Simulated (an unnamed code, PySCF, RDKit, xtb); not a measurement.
**Which structure has the formula GeSiH5ClOF+?**

Task: start from the formula GeSiH5ClOF+ (charge +1), draw up candidate structures, narrow them down in stages, and characterise the one that lies lowest at 298.15 K.

The funnel: GFN2-xTB relaxations, single points with a density functional, relaxations at B3LYP/6-31G*, harmonic vibrations, and a last energy at a higher level. All values are calculated.

7 further runs of the same task are left out: 7 set aside as unsound or not needed.

## 1. Drawing up candidates

A program enumerates the bonding patterns with one Lewis structure each (two rings at most, one unusual centre or charged pair), with their diastereomers. O–O, O–halogen and N–halogen bonds and N–N–N chains are not drawn. That gives 12 candidates.

```tsv
label	SMILES	spin
c047	[F][Ge@H]([Cl])[OH+][SiH3]	singlet
c147	[OH2+][Ge@]([F])([SiH3])[Cl]	singlet
c283	[OH2+][Ge@H]([F])[SiH2]Cl	singlet
c343	F[SiH2][OH+][GeH2][Cl]	singlet
c351	[OH2+][Si@H](F)[GeH2][Cl]	singlet
c447	[OH2+][GeH2][Si@H](F)Cl	singlet
c492	[F][GeH2][OH+][SiH2]Cl	singlet
c636	[OH2+][SiH2][Ge@H]([F])[Cl]	singlet
c637	[OH2+][Si@H](Cl)[GeH2][F]	singlet
c717	F[Si@H](Cl)[OH+][GeH3]	singlet
c775	[OH2+][Ge@H]([Cl])[SiH2]F	singlet
c916	[OH2+][Si@](F)(Cl)[GeH3]	singlet
```

Candidates are built by distance geometry, with a force field where one applies, in up to four conformers (letters a to d). 10 starts with atoms placed at random are added, to find patterns that the rules miss.

Q: Predict the outcome of this search (final energies at CCSD(T)/def2-SVP + MP2/def2-TZVPP - MP2/def2-SVP).

| quantity | value |
| --- | --- |
| lowest structure found | F[Si@H](Cl)[OH+][GeH3], singlet, C1 |
| next finalist | F[SiH2][OH+][GeH2][Cl], singlet, 9.3 kcal/mol higher in G |
| share at equilibrium, among the finalists | 100.0 % |
| harmonic wavenumbers, lowest and highest (B3LYP/6-31G*) | 30 and 3694 cm⁻¹ |
| rotational constants, same geometry | 0.1493, 0.02625, 0.02434 cm⁻¹ |
| HOMO energy (PBE0/def2-SVPD) | -14.29 eV |
| LUMO energy (PBE0/def2-SVPD) | -6.27 eV |
| HOMO–LUMO gap (PBE0/def2-SVPD) | 8.02 eV |
| lowest excitation (TD-PBE0/def2-SVPD) | 7.07 eV (f = 0.021) |
| strongest of the states computed, same level | 8.82 eV (f = 0.044) |
| lowest triplet excitation, same level, Tamm-Dancoff | 6.62 eV |
| vertical ionisation energy | 16.55 eV |
| vertical recombination energy (electron added) | 4.57 eV |
| vertical triplet less singlet | +6.74 eV |

The search ends on `F[Si@H](Cl)[OH+][GeH3]`. Among the finalists first place is clear (9.3 kcal/mol); structures outside the list aren't covered. HF/STO-3G, r2SCAN-D4/def2-SVP, B3LYP/6-31G*, HF/def2-SVP and MP2/def2-SVP already put its bonding pattern lowest among the structures in one piece; GFN2-xTB favours the singlet F[SiH2][OH+][GeH2][Cl] (c343b, not a finalist). 3 minima inside the window were never screened. Lowest found is not proven lowest: the search is finite, and each finalist counts with one conformer. Patterns outside the rules of the enumeration were met only by chance.
